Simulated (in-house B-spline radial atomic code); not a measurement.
# Th: excited configurations, part 2 of 2

Aim: the energies of several excited configurations of Th above a reference configuration, each from its own self-consistent run.

Calculated with an in-house B-spline radial atomic code; scalar-relativistic (X2C) r2SCAN0, spin-polarised. Aim: the energies of several excited configurations of Th above a reference configuration, each from its own self-consistent run.

### 5 Run with [Xe] 4f14 5d10 6s2 6p5 6d2 7s2 7d1

Settings of the run:

```ini
Z = 90
electrons = 90.0
configuration = [Xe] 4f14 5d10 6s2 6p5 6d2 7s2 7d1
hamiltonian = x2c
method = r2scan0
spin_polarised = True
nucleus = fermi
rms_radius = 5.7848
mass_number = 232
atomic_mass = 232.038053606
speed_of_light = 137.035999084
exact_exchange = averaged over the configuration
```

Result record:

```text
{
  "status": "converged",
  "scf [iteration, energy, orbital gradient]": [
    [1, -26454.2464987, 0.217],
    [2, -26454.2677277, 0.00257],
    [3, -26454.2678995, 0.00145],
    [4, -26454.2679238, 0.000775],
    [5, -26454.2679339, 0.000269],
    [6, -26454.2679348, 7.28e-05],
    [7, -26454.2679348, 3.21e-05],
    [8, -26454.2679349, 3.08e-06],
    [9, -26454.2679349, 9.85e-07],
    [10, -26454.2679349, 2.98e-07]
  ],
  "energy [hartree]": {"total": -26454.2679349, "kinetic": 32033.371138, "nuclear": -67932.1977845, "coulomb": 9909.6223329, "exact_exchange": -114.489955779, "xc": -350.573665444},
  "orbitals [hartree, bohr; first row names the columns]": [
    ["name", "occ", "eps", "<r>"],
    ["1s up", 1.0, -4033.4466, 0.013175],
    ["1s down", 1.0, -4033.4442, 0.013175],
    ["2s up", 1.0, -750.47435, 0.058217],
    ["2s down", 1.0, -750.47124, 0.058217],
    ["2p up", 3.0, -632.94385, 0.054061],
    ["2p down", 3.0, -632.93992, 0.054061],
    ["3s up", 1.0, -189.50283, 0.15196],
    ["3s down", 1.0, -189.501, 0.15196],
    ["3p up", 3.0, -156.31203, 0.15524],
    ["3p down", 3.0, -156.30956, 0.15524],
    ["3d up", 5.0, -124.35368, 0.14219],
    ["3d down", 5.0, -124.35066, 0.14219],
    ["4s up", 1.0, -48.509895, 0.33153],
    ["4s down", 1.0, -48.505155, 0.33154],
    ["4p up", 3.0, -37.512674, 0.35452],
    ["4p down", 3.0, -37.508002, 0.35452],
    ["4d up", 5.0, -25.429737, 0.37035],
    ["4d down", 5.0, -25.424872, 0.37033],
    ["5s up", 1.0, -11.066312, 0.70037],
    ["5s down", 1.0, -11.051323, 0.70073],
    ["5p up", 3.0, -7.6684738, 0.78314],
    ["5p down", 3.0, -7.6554915, 0.78383],
    ["4f up", 7.0, -12.770882, 0.37045],
    ["4f down", 7.0, -12.766408, 0.3704],
    ["5d up", 5.0, -3.7842609, 0.92913],
    ["5d down", 5.0, -3.7716915, 0.92755],
    ["6s up", 1.0, -2.0801194, 1.5439],
    ["6s down", 1.0, -2.0049849, 1.5243],
    ["6p up", 3.0, -1.2103867, 1.8522],
    ["6p down", 2.0, -1.1224102, 1.8328],
    ["6d up", 2.0, -0.34513141, 2.7057],
    ["7s up", 1.0, -0.32507843, 3.6236],
    ["7s down", 1.0, -0.29185698, 3.8114],
    ["7d up", 1.0, -0.035185382, 11.04]
  ],
  "sum_r [bohr^k]": {"-1": 792.9351, "1": 66.36583, "2": 228.9606},
  "energy_minus_base [hartree]": 0.960983688
}
```

Run time: 2.5 s. Hardware: 1 thread, shared host.

### 6 [Rn] 6d3 7s1

Settings: those of step 5 with these lines changed.

```diff
@@ -2,3 +2,3 @@
 electrons = 90.0
-configuration = [Xe] 4f14 5d10 6s2 6p5 6d2 7s2 7d1
+configuration = [Rn] 6d3 7s1
 hamiltonian = x2c
```

Result record:

```text
{
  "status": "converged",
  "scf [iteration, energy, orbital gradient]": [
    [1, -26455.2125478, 0.217],
    [2, -26455.2334911, 0.00257],
    [3, -26455.233578, 0.00142],
    [4, -26455.2335868, 0.000694],
    [5, -26455.2335903, 7.73e-05],
    [6, -26455.2335905, 2.16e-05],
    [7, -26455.2335905, 7.63e-06],
    [8, -26455.2335905, 1.11e-06],
    [9, -26455.2335905, 2.42e-07]
  ],
  "energy [hartree]": {"total": -26455.2335905, "kinetic": 32034.170106, "nuclear": -67962.5932531, "coulomb": 9938.78410704, "exact_exchange": -114.67635045, "xc": -350.918200007},
  "orbitals [hartree, bohr; first row names the columns]": [
    ["name", "occ", "eps", "<r>"],
    ["1s up", 1.0, -4033.1039, 0.013175],
    ["1s down", 1.0, -4033.1038, 0.013175],
    ["2s up", 1.0, -750.13492, 0.058217],
    ["2s down", 1.0, -750.13229, 0.058217],
    ["2p up", 3.0, -632.6037, 0.054062],
    ["2p down", 3.0, -632.6017, 0.054061],
    ["3s up", 1.0, -189.16513, 0.15196],
    ["3s down", 1.0, -189.16436, 0.15196],
    ["3p up", 3.0, -155.97424, 0.15524],
    ["3p down", 3.0, -155.97354, 0.15524],
    ["3d up", 5.0, -124.01599, 0.14219],
    ["3d down", 5.0, -124.01425, 0.14219],
    ["4s up", 1.0, -48.172987, 0.33154],
    ["4s down", 1.0, -48.170886, 0.33154],
    ["4p up", 3.0, -37.176073, 0.35453],
    ["4p down", 3.0, -37.174435, 0.35453],
    ["4d up", 5.0, -25.093404, 0.37036],
    ["4d down", 5.0, -25.091024, 0.37036],
    ["5s up", 1.0, -10.731752, 0.7006],
    ["5s down", 1.0, -10.72402, 0.7007],
    ["5p up", 3.0, -7.3360325, 0.7834],
    ["5p down", 3.0, -7.3288944, 0.78365],
    ["4f up", 7.0, -12.434713, 0.37047],
    ["4f down", 7.0, -12.432624, 0.37045],
    ["5d up", 5.0, -3.4543629, 0.92978],
    ["5d down", 5.0, -3.4477118, 0.93002],
    ["6s up", 1.0, -1.762344, 1.5621],
    ["6s down", 1.0, -1.7433168, 1.5467],
    ["6p up", 3.0, -0.92130104, 1.9127],
    ["6p down", 3.0, -0.87197837, 1.8593],
    ["6d up", 3.0, -0.14134688, 3.2027],
    ["7s up", 1.0, -0.19300571, 4.06]
  ],
  "sum_r [bohr^k]": {"-1": 793.2709, "1": 58.29925, "2": 104.6446},
  "energy_minus_base [hartree]": -0.00467193609
}
```

Run time: 0.89 s. Hardware: 1 thread, shared host.

### 7 [Xe] 4f14 5d9 6s2 6p6 6d3 7s2

Settings: those of step 6 with these lines changed.

```diff
@@ -2,3 +2,3 @@
 electrons = 90.0
-configuration = [Rn] 6d3 7s1
+configuration = [Xe] 4f14 5d9 6s2 6p6 6d3 7s2
 hamiltonian = x2c
```

Result record:

```text
{
  "status": "converged",
  "scf [iteration, energy, orbital gradient]": [
    [1, -26451.8410313, 0.218],
    [2, -26451.8623929, 0.00266],
    [3, -26451.8626623, 0.00173],
    [4, -26451.8627061, 0.00121],
    [5, -26451.8627351, 0.000431],
    [6, -26451.8627391, 0.000126],
    [7, -26451.8627396, 4.97e-05],
    [8, -26451.8627397, 4.85e-06],
    [9, -26451.8627397, 1.22e-06],
    [10, -26451.8627397, 6.05e-07]
  ],
  "energy [hartree]": {"total": -26451.8627397, "kinetic": 32031.5601751, "nuclear": -67922.6297634, "coulomb": 9903.95346194, "exact_exchange": -114.363748742, "xc": -350.382864554},
  "orbitals [hartree, bohr; first row names the columns]": [
    ["name", "occ", "eps", "<r>"],
    ["1s up", 1.0, -4033.5592, 0.013175],
    ["1s down", 1.0, -4033.5594, 0.013175],
    ["2s up", 1.0, -750.60742, 0.058217],
    ["2s down", 1.0, -750.59242, 0.058216],
    ["2p up", 3.0, -633.07584, 0.054062],
    ["2p down", 3.0, -633.06263, 0.054061],
    ["3s up", 1.0, -189.62164, 0.15195],
    ["3s down", 1.0, -189.61794, 0.15195],
    ["3p up", 3.0, -156.43079, 0.15524],
    ["3p down", 3.0, -156.42607, 0.15524],
    ["3d up", 5.0, -124.4768, 0.14218],
    ["3d down", 5.0, -124.46583, 0.14218],
    ["4s up", 1.0, -48.618187, 0.33148],
    ["4s down", 1.0, -48.605777, 0.33153],
    ["4p up", 3.0, -37.618765, 0.35446],
    ["4p down", 3.0, -37.607974, 0.35448],
    ["4d up", 5.0, -25.535656, 0.37024],
    ["4d down", 5.0, -25.5207, 0.37036],
    ["5s up", 1.0, -11.14682, 0.69869],
    ["5s down", 1.0, -11.080802, 0.69797],
    ["5p up", 3.0, -7.7318454, 0.77947],
    ["5p down", 3.0, -7.6529551, 0.77934],
    ["4f up", 7.0, -12.87583, 0.37024],
    ["4f down", 7.0, -12.862741, 0.37005],
    ["5d up", 5.0, -3.8108038, 0.91826],
    ["5d down", 4.0, -3.7496199, 0.9198],
    ["6s up", 1.0, -1.9686666, 1.5235],
    ["6s down", 1.0, -1.9285703, 1.5116],
    ["6p up", 3.0, -1.0767153, 1.8361],
    ["6p down", 3.0, -1.0121736, 1.8044],
    ["6d up", 3.0, -0.20611054, 2.8226],
    ["7s up", 1.0, -0.21613861, 3.8078],
    ["7s down", 1.0, -0.16863686, 4.2152]
  ],
  "sum_r [bohr^k]": {"-1": 792.8293, "1": 59.59011, "2": 110.8007},
  "energy_minus_base [hartree]": 3.36617888
}
```

It took 1 s on 1 thread, shared host.

### 8 Configuration [Rn] 6d1 7s2 7f1

Settings: those of step 7 with these lines changed.

```diff
@@ -2,3 +2,3 @@
 electrons = 90.0
-configuration = [Xe] 4f14 5d9 6s2 6p6 6d3 7s2
+configuration = [Rn] 6d1 7s2 7f1
 hamiltonian = x2c
```

Result record:

```text
{
  "status": "converged",
  "scf [iteration, energy, orbital gradient]": [
    [1, -26454.9920707, 0.217],
    [2, -26455.0133004, 0.00258],
    [3, -26455.013293, 0.0014],
    [4, -26455.0133048, 0.000698],
    [5, -26455.013315, 0.000186],
    [6, -26455.0133158, 6.29e-05],
    [7, -26455.0133158, 2.44e-05],
    [8, -26455.0133158, 4.91e-06],
    [9, -26455.0133158, 7.43e-07]
  ],
  "energy [hartree]": {"total": -26455.0133158, "kinetic": 32034.2999863, "nuclear": -67936.9760189, "coulomb": 9912.9024749, "exact_exchange": -114.603195513, "xc": -350.636562568},
  "orbitals [hartree, bohr; first row names the columns]": [
    ["name", "occ", "eps", "<r>"],
    ["1s up", 1.0, -4033.3935, 0.013175],
    ["1s down", 1.0, -4033.3936, 0.013175],
    ["2s up", 1.0, -750.42819, 0.058217],
    ["2s down", 1.0, -750.42713, 0.058217],
    ["2p up", 3.0, -632.89706, 0.054062],
    ["2p down", 3.0, -632.89621, 0.054061],
    ["3s up", 1.0, -189.45868, 0.15196],
    ["3s down", 1.0, -189.45847, 0.15196],
    ["3p up", 3.0, -156.26769, 0.15524],
    ["3p down", 3.0, -156.26743, 0.15524],
    ["3d up", 5.0, -124.30931, 0.14219],
    ["3d down", 5.0, -124.30858, 0.14219],
    ["4s up", 1.0, -48.465471, 0.33154],
    ["4s down", 1.0, -48.464764, 0.33154],
    ["4p up", 3.0, -37.468494, 0.35452],
    ["4p down", 3.0, -37.467907, 0.35453],
    ["4d up", 5.0, -25.385431, 0.37036],
    ["4d down", 5.0, -25.384514, 0.37036],
    ["5s up", 1.0, -11.02124, 0.70056],
    ["5s down", 1.0, -11.018216, 0.70061],
    ["5p up", 3.0, -7.6248664, 0.78349],
    ["5p down", 3.0, -7.6220145, 0.78364],
    ["4f up", 7.0, -12.72683, 0.37046],
    ["4f down", 7.0, -12.726024, 0.37045],
    ["5d up", 5.0, -3.7430897, 0.92993],
    ["5d down", 5.0, -3.7406639, 0.93006],
    ["6s up", 1.0, -2.0448719, 1.5481],
    ["6s down", 1.0, -2.037215, 1.5408],
    ["6p up", 3.0, -1.1804839, 1.8683],
    ["6p down", 3.0, -1.1599637, 1.8533],
    ["6d up", 1.0, -0.35017726, 2.8393],
    ["7s up", 1.0, -0.35602698, 3.7256],
    ["7s down", 1.0, -0.33887471, 3.8271],
    ["7f up", 1.0, -0.01614499, 28.915]
  ],
  "sum_r [bohr^k]": {"-1": 792.9877, "1": 83.76749, "2": 1040.84},
  "energy_minus_base [hartree]": 0.215602702
}
```

It took 3.7 s on 1 thread, shared host.

### 9 The excitation energies

What follows sums up all 2 parts.

| net move | configuration | 2|M_S|+1 | energy above the reference (eV) | largest <r> (bohr) |
| --- | --- | --- | --- | --- |
| 7s → 6d | [Rn] 6d3 7s1 | 5 | -0.127 | 4.06 |
| 7s → 7p | [Rn] 6d2 7s1 7p1 | 5 | 1.866 | 5.39 |
| 7s → 8p | [Rn] 6d2 7s1 8p1 | 5 | 4.246 | 13.2 |
| 6d → 7f | [Rn] 6d1 7s2 7f1 | 3 | 5.867 | 28.9 |
| 6p → 7d | [Xe] 4f14 5d10 6s2 6p5 6d2 7s2 7d1 | 5 | 26.150 | 11.0 |
| 5d → 6d | [Xe] 4f14 5d9 6s2 6p6 6d3 7s2 | 5 | 91.598 | 4.22 |

The energies run from -0.127 eV (7s → 6d) to 91.598 eV (5d → 6d). 7s → 6d lies below the reference, so at this level the reference is not the lowest of these configurations. 2 of them lie more than 60 % above minus the reference's highest level (4.394 eV), in the range where a state can decay by emitting an electron. Two partly filled shells share a symmetry and can mix in the average, which may lower the energy, for: 6p → 7d. The reference has 2|M_S|+1 = 3; 5 of the configurations differ from it in spin. These are spherical averages at the typed spins, not spectroscopic levels.

Members of this set that are not shown: 1 did not converge.
